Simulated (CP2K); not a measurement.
# C2H6Cl2Si2 (SMILES C=C[SiH2][SiH](Cl)Cl): PM6, part 2 of 2

CP2K 2026.2. The steps go on from the part before.

**3. The doublet cation**

Contents of gas.inp:

```
&GLOBAL
  PROJECT gas
  RUN_TYPE ENERGY_FORCE
  PRINT_LEVEL MEDIUM
&END GLOBAL
&FORCE_EVAL
  METHOD Quickstep
  &DFT
    CHARGE 1
    MULTIPLICITY 2
    UKS T
    &QS
      METHOD PM6
      EPS_DEFAULT 1.0E-10
      &SE
        &COULOMB
          CUTOFF [angstrom] 50
          RC_RANGE [angstrom] 0
        &END COULOMB
        &EXCHANGE
          CUTOFF [angstrom] 50
          RC_RANGE [angstrom] 0
        &END EXCHANGE
      &END SE
    &END QS
    &POISSON
      PERIODIC NONE
      POISSON_SOLVER ANALYTIC
    &END POISSON
    &SCF
      SCF_GUESS ATOMIC
      EPS_SCF 1.0E-07
      MAX_SCF 100
      &DIAGONALIZATION
        ALGORITHM STANDARD
      &END DIAGONALIZATION
      &MIXING
        METHOD DIRECT_P_MIXING
        ALPHA 0.4
      &END MIXING
    &END SCF
    &PRINT
      &MOMENTS
        PERIODIC F
        REFERENCE COM
        MAX_MOMENT 1
      &END MOMENTS
      &MO ON
        ENERGIES T
        OCCUPATION_NUMBERS T
        NDIGITS 6
        &EACH
          QS_SCF 0
        &END EACH
        ADD_LAST NUMERIC
      &END MO
      &HIRSHFELD OFF
      &END HIRSHFELD
    &END PRINT
  &END DFT
  &SUBSYS
    &CELL
      ABC 17 17.2 15.2
      PERIODIC NONE
    &END CELL
    &COORD
      SCALED T
      C    0.40567941   0.37519767   0.54055263
      C    0.44691471   0.42212209   0.48932237
      Si   0.54504412   0.46429070   0.51130263
      Si   0.53915000   0.60087791   0.51184211
      Cl   0.64796765   0.65027326   0.52675000
      Cl   0.49795588   0.64152907   0.39351974
      H    0.35203235   0.34972674   0.52231579
      H    0.42818529   0.35700000   0.60648026
      H    0.42234412   0.43713372   0.42347368
      H    0.60279118   0.43480233   0.44238816
      H    0.57474412   0.43811628   0.59527632
      H    0.48620294   0.63097674   0.58002632
    &END COORD
  &END SUBSYS
  &PRINT
    &FORCES ON
    &END FORCES
  &END PRINT
&END FORCE_EVAL
```

The run is started by

```console
OMP_NUM_THREADS=1 cp2k.psmp -i gas.inp > gas.out 2>&1
```

Output:

```text
CP2K| version string:                                       CP2K version 2026.2
 CP2K| Input file name                                                   gas.inp

 GLOBAL| Basis set file name                                           BASIS_SET
 GLOBAL| Potential file name                                           POTENTIAL
 GLOBAL| Coordinate file name                                      __STD_INPUT__
 GLOBAL| Method name                                                        CP2K
 GLOBAL| Project name                                                        gas
 GLOBAL| Run type                                                   ENERGY_FORCE
 GLOBAL| FFT library                                                       FFTW3
 GLOBAL| Diagonalization library                                       ScaLAPACK
 GLOBAL| Global print level                                               MEDIUM
 GLOBAL| Total number of message passing processes                             1
 GLOBAL| Number of threads for this process                                    1
 GLOBAL| CPU model name                                                  UNKNOWN

 CELL| Volume [angstrom^3]:                                          4444.480000
 CELL| Vector a [angstrom]:      17.000     0.000     0.000   |a| =    17.000000
 CELL| Vector b [angstrom]:       0.000    17.200     0.000   |b| =    17.200000
 CELL| Vector c [angstrom]:       0.000     0.000    15.200   |c| =    15.200000
 CELL| Angle (b,c), alpha [degree]:                                    90.000000
 CELL| Angle (a,c), beta  [degree]:                                    90.000000
 CELL| Angle (a,b), gamma [degree]:                                    90.000000
 CELL| Numerically orthorhombic:                                             YES
 CELL| Periodicity                                                          NONE

 GENERATE|  Preliminary Number of Bonds generated:                             0
 GENERATE|  Achieved consistency in connectivity generation.

                                   2008 - 2015

 SEMIEMPIRICAL|                             Coulomb Integral cutoff/taper values
 SEMIEMPIRICAL| Cutoff [a.u.]                                             94.486
 SEMIEMPIRICAL| Taper  [a.u.]                                             94.486
 SEMIEMPIRICAL| Range  [a.u.]                                              0.000

 SEMIEMPIRICAL|                            Exchange Integral cutoff/taper values
 SEMIEMPIRICAL| Cutoff [a.u.]                                             94.486
 SEMIEMPIRICAL| Taper  [a.u.]                                             94.486
 SEMIEMPIRICAL| Range  [a.u.]                                              0.000

 ATOMIC KIND INFORMATION

  1. Atomic kind: C                                     Number of atoms:       2

     Orbital Basis Set                                             Carbon_STO-6G

       Number of orbital shell sets:                                           2
       Number of orbital shells:                                               2
       Number of primitive Cartesian functions:                               12
       Number of Cartesian basis functions:                                    4
       Number of spherical basis functions:                                    4
       Norm type:                                                              2

     AE Potential information for                                         Carbon
       Gaussian exponent of the core charge distribution:               3.373250
       Electronic configuration (s p d ...):                       2   2   0   0

  2. Atomic kind: Si                                    Number of atoms:       2

     Orbital Basis Set                                            Silicon_STO-6G

       Number of orbital shell sets:                                           3
       Number of orbital shells:                                               3
       Number of primitive Cartesian functions:                               18
       Number of Cartesian basis functions:                                   10
       Number of spherical basis functions:                                    9
       Norm type:                                                              2

     AE Potential information for                                        Silicon
       Gaussian exponent of the core charge distribution:               1.623245
       Electronic configuration (s p d ...):                       2   2   0   0

  3. Atomic kind: Cl                                    Number of atoms:       2

     Orbital Basis Set                                           Chlorine_STO-6G

       Number of orbital shell sets:                                           3
       Number of orbital shells:                                               3
       Number of primitive Cartesian functions:                               18
       Number of Cartesian basis functions:                                   10
       Number of spherical basis functions:                                    9
       Norm type:                                                              2

     AE Potential information for                                       Chlorine
       Gaussian exponent of the core charge distribution:               2.040608
       Electronic configuration (s p d ...):                       2   5   0   0

  4. Atomic kind: H                                     Number of atoms:       6

     Orbital Basis Set                                           Hydrogen_STO-6G

       Number of orbital shell sets:                                           1
       Number of orbital shells:                                               1
       Number of primitive Cartesian functions:                                6
       Number of Cartesian basis functions:                                    1
       Number of spherical basis functions:                                    1
       Norm type:                                                              2

     AE Potential information for                                       Hydrogen
       Gaussian exponent of the core charge distribution:              12.500000
       Electronic configuration (s p d ...):                       1   0   0   0

 MOLECULE KIND INFORMATION

 All atoms are their own molecule, skipping detailed information

 TOTAL NUMBERS AND MAXIMUM NUMBERS

  Total number of            - Atomic kinds:                                   4
                             - Atoms:                                         12
                             - Shell sets:                                    22
                             - Shells:                                        22
                             - Primitive Cartesian functions:                132
                             - Cartesian basis functions:                     54
                             - Spherical basis functions:                     50

  Maximum angular momentum of the orbital basis functions:                     2

 MODULE QUICKSTEP: ATOMIC COORDINATES IN ANGSTROM

   Atom Kind Element         X             Y             Z       Z(eff)     Mass
      1    1 C     6      6.896550      6.453400      8.216400   4.0000  12.0107
      2    1 C     6      7.597550      7.260500      7.437700   4.0000  12.0107
      3    2 Si   14      9.265750      7.985800      7.771800   4.0000  28.0855
[... 8 lines of this table left out ...]
     12    4 H     1      8.265450     10.852800      8.816400   1.0000   1.0079

 SCF PARAMETERS         Density guess:                                    ATOMIC
                        --------------------------------------------------------
                        max_scf:                                             100
                        max_scf_history:                                       0
                        max_diis:                                              4
                        --------------------------------------------------------
                        eps_scf:                                        1.00E-07
                        eps_scf_history:                                0.00E+00
                        eps_diis:                                       1.00E-01
                        eps_eigval:                                     1.00E-05
                        --------------------------------------------------------
                        level_shift [a.u.]:                             0.000000
                        --------------------------------------------------------
                        Mixing method:                           DIRECT_P_MIXING
                        --------------------------------------------------------
                        No outer SCF

 PW_GRID| Information for grid number                                          1
 PW_GRID| Cutoff [a.u.]                                                      1.0
 PW_GRID| spherical cutoff:                                                   NO
 PW_GRID|   Bounds   1             -7       7                Points:          15
 PW_GRID|   Bounds   2             -7       7                Points:          15
 PW_GRID|   Bounds   3             -7       7                Points:          15
 PW_GRID| Volume element (a.u.^3)   8.887         Volume (a.u.^3)     29992.8381
 PW_GRID| Grid span                                                    FULLSPACE

 POISSON| Solver                                                        ANALYTIC
 POISSON| Periodicity                                                       NONE

 Extrapolation method: initial_guess

 Spin 1

 Number of electrons:                                                         18
 Number of occupied orbitals:                                                 18
 Number of molecular orbitals:                                                18

 Spin 2

 Number of electrons:                                                         17
 Number of occupied orbitals:                                                 17
 Number of molecular orbitals:                                                17

 Number of orbital functions:                                                 50
 Number of independent orbital functions:                                     50

 SCF WAVEFUNCTION OPTIMIZATION

  Step     Update method      Time    Convergence         Total energy    Change
  ------------------------------------------------------------------------------
     1 P_Mix/Diag. 0.40E+00    0.0     0.36213682       -29.8515947498 -2.99E+01
     2 P_Mix/Diag. 0.40E+00    0.0     0.22197539       -31.7392867627 -1.89E+00
     3 P_Mix/Diag. 0.40E+00    0.0     0.13504297       -33.1605412094 -1.42E+00
     4 P_Mix/Diag. 0.40E+00    0.0     0.08201562       -34.1313327637 -9.71E-01
     5 DIIS/Diag.  0.51E-02    0.0     0.07313303       -34.7625292897 -6.31E-01
     6 DIIS/Diag.  0.28E-02    0.0     0.01129881       -35.8068166616 -1.04E+00
     7 DIIS/Diag.  0.45E-02    0.0     0.00652823       -35.8051369971  1.68E-03
     8 DIIS/Diag.  0.51E-02    0.0     0.04662994       -35.8047978430  3.39E-04
     9 DIIS/Diag.  0.37E-02    0.0     0.01689212       -35.8062159788 -1.42E-03
    10 DIIS/Diag.  0.29E-03    0.0     0.00108701       -35.8081648278 -1.95E-03
    11 DIIS/Diag.  0.19E-03    0.0     0.00148474       -35.8081716398 -6.81E-06
    12 DIIS/Diag.  0.66E-04    0.0     0.00050332       -35.8081756838 -4.04E-06
    13 DIIS/Diag.  0.23E-04    0.0     0.00015804       -35.8081760602 -3.76E-07
    14 DIIS/Diag.  0.53E-05    0.0     0.00002711       -35.8081761197 -5.94E-08
    15 DIIS/Diag.  0.29E-05    0.0     0.00001602       -35.8081761233 -3.60E-09
    16 DIIS/Diag.  0.24E-05    0.0     0.00001566       -35.8081761243 -9.62E-10
    17 DIIS/Diag.  0.18E-05    0.0     0.00001203       -35.8081761247 -4.05E-10
    18 DIIS/Diag.  0.12E-05    0.0     0.00000653       -35.8081761248 -1.90E-10
    19 DIIS/Diag.  0.92E-06    0.0     0.00001399       -35.8081761249 -8.07E-11
    20 DIIS/Diag.  0.29E-06    0.0     0.00000501       -35.8081761250 -1.14E-10
    21 DIIS/Diag.  0.96E-07    0.0     0.00000142       -35.8081761251 -1.71E-11
    22 DIIS/Diag.  0.83E-07    0.0     0.00000035       -35.8081761251 -1.63E-12
    23 DIIS/Diag.  0.64E-07    0.0     0.00000080       -35.8081761251 -4.48E-13
    24 DIIS/Diag.  0.40E-07    0.0     0.00000102       -35.8081761251 -4.97E-13
    25 DIIS/Diag.  0.46E-07    0.0     0.00000033       -35.8081761251  1.21E-13
    26 DIIS/Diag.  0.40E-07    0.0     0.00000011       -35.8081761251 -1.63E-13
    27 DIIS/Diag.  0.32E-07    0.0     0.00000007       -35.8081761251 -8.53E-14

  *** SCF run converged in    27 steps ***

  Core-core repulsion energy [eV]:                           2296.73824055791647
  Core Hamiltonian energy [eV]:                             -1507.61226570698386
  Two-electron integral energy [eV]:                        -3527.03200118639597
  Electronic energy [eV]:                                   -3271.12826630018208

  Total energy [eV]:                                         -974.39002574226538

  Atomic reference energy [eV]:                               980.85203598992621
  Heat of formation [kcal/mol]:                               149.01750821303261

 MO| ALPHA EIGENVALUES AND OCCUPATION NUMBERS
 MO|
 MO|  Index      Eigenvalue [a.u.]        Eigenvalue [eV]             Occupation
 MO|      1              -1.149753             -31.286383               1.000000
 MO|      2              -1.133428             -30.842149               1.000000
 MO|      3              -1.119528             -30.463899               1.000000
[... 14 lines of this table left out ...]
 MO|     18              -0.503397             -13.698123               1.000000
 MO| Sum:                                                              18.000000
 MO| E(Fermi):           -0.503397 a.u.        -13.698123 eV

 MO| BETA EIGENVALUES AND OCCUPATION NUMBERS
 MO|
 MO|  Index      Eigenvalue [a.u.]        Eigenvalue [eV]             Occupation
 MO|      1              -1.148394             -31.249387               1.000000
 MO|      2              -1.120771             -30.497717               1.000000
 MO|      3              -1.106445             -30.107896               1.000000
[... 13 lines of this table left out ...]
 MO|     17              -0.546645             -14.874959               1.000000
 MO| Sum:                                                              17.000000
 MO| E(Fermi):           -0.546645 a.u.        -14.874959 eV

 POPULATION ANALYSIS

 # Atom  Element  Kind  Atomic population (alpha,beta)   Net charge  Spin moment
      1     C        1           2.042274     1.987261    -0.029534     0.055013
      2     C        1           2.308101     2.283741    -0.591842     0.024359
      3     Si       2           1.840835     1.559447     0.599719     0.281388
[... 8 lines of this table left out ...]
     12     H        4           0.556107     0.418466     0.025428     0.137641
 # Total charge and spin        18.000000    17.000000     1.000000

 SE_DIPOLE| Dipole type                                             non-periodic
 SE_DIPOLE| Moment [a.u.]           0.60982418       1.57232815      -1.01339695
 SE_DIPOLE| Moment [Debye]          1.55001831       3.99645915      -2.57579787
 SE_DIPOLE| Derivative [a.u.]       0.00000000       0.00000000       0.00000000

 ENERGY| Total FORCE_EVAL ( QS ) energy [hartree]            -35.808176125063085

 FORCES| Atomic forces [hartree/bohr]
 FORCES|   Atom     x               y               z               |f|
 FORCES|      1  2.01230338E-02 -6.43064382E-03  2.67519561E-02   3.40874878E-02
 FORCES|      2  1.26911815E-02  3.18256859E-02 -1.61507879E-02   3.78785998E-02
 FORCES|      3 -5.96047433E-03 -1.69215338E-02 -1.70118748E-02   2.47238639E-02
[... 9 lines of this table left out ...]
 FORCES| Sum     5.82867088E-16 -1.24900090E-16 -4.85722573E-17
 FORCES| Total atomic force                                       5.98074693E-16

 MEMORY| Estimated peak process memory [MiB]                                 140

 -------------------------------------------------------------------------------
 ----                             MULTIGRID INFO                            ----
 -------------------------------------------------------------------------------
 total grid count     :          2970              cutoff [a.u.]            1.00

 -------------------------------------------------------------------------------
 -                                                                             -
 -                                T I M I N G                                  -
 -                                                                             -
 -------------------------------------------------------------------------------
 SUBROUTINE                       CALLS  ASD         SELF TIME        TOTAL TIME
                                MAXIMUM       AVERAGE  MAXIMUM  AVERAGE  MAXIMUM
 CP2K                                 1  1.0    0.004    0.004    0.168    0.168
 qs_forces                            1  2.0    0.000    0.000    0.157    0.157
 qs_energies                          1  3.0    0.000    0.000    0.144    0.144
 scf_env_do_scf                       1  4.0    0.000    0.000    0.140    0.140
 scf_env_do_scf_inner_loop           27  5.0    0.002    0.002    0.140    0.140
 qs_scf_new_mos                      27  6.0    0.000    0.000    0.084    0.084
 rebuild_ks_matrix                   28  6.9    0.000    0.000    0.059    0.059
 build_se_fock_matrix                28  7.9    0.001    0.001    0.058    0.058
 qs_ks_update_qs_env                 27  6.0    0.000    0.000    0.050    0.050
 calculate_dm_sparse                 54  7.0    0.000    0.000    0.036    0.036
 cp_dbcsr_plus_fm_fm_t               54  8.0    0.001    0.001    0.035    0.035
 build_fock_matrix_coulomb           28  8.9    0.019    0.019    0.032    0.032
 dbcsr_multiply_generic              54  9.0    0.002    0.002    0.028    0.028
 eigensolver_simple                  54  7.0    0.002    0.002    0.026    0.026
 build_fock_matrix_exchange          28  8.9    0.024    0.024    0.024    0.024
 -------------------------------------------------------------------------------

 -------------------------------------------------------------------------------
```

Run time: 0.54 s. Hardware: 1 thread of Arm Neoverse N1, shared host; peak memory 0.14 GiB.

**4. Outcome**

What follows sums up all 2 parts.

Level: PM6.

| quantity | value |
| --- | --- |
| singlet C2H6Cl2Si2: total energy | -36.12701 Eh |
| singlet C2H6Cl2Si2: dipole moment | 2.63 D |
| singlet C2H6Cl2Si2: heat of formation at this unrelaxed shape | -51.1 kcal/mol |
| singlet C2H6Cl2Si2: largest force on an atom | 1.773 eV/Å |
| doublet cation: total energy | -35.80818 Eh |
| doublet cation: HOMO energy (highest over α and β) | -13.70 eV |
| doublet cation: heat of formation at this unrelaxed shape | 149.0 kcal/mol |
| doublet cation: largest force on an atom | 1.948 eV/Å |
| vertical ionisation energy (to the doublet cation) | 8.676 eV |

The vertical ionisation energy comes to 8.68 eV (837 kJ/mol). The largest force (singlet C2H6Cl2Si2) is 1.77 eV/Å: the shape isn't a stationary point for this species at this level.
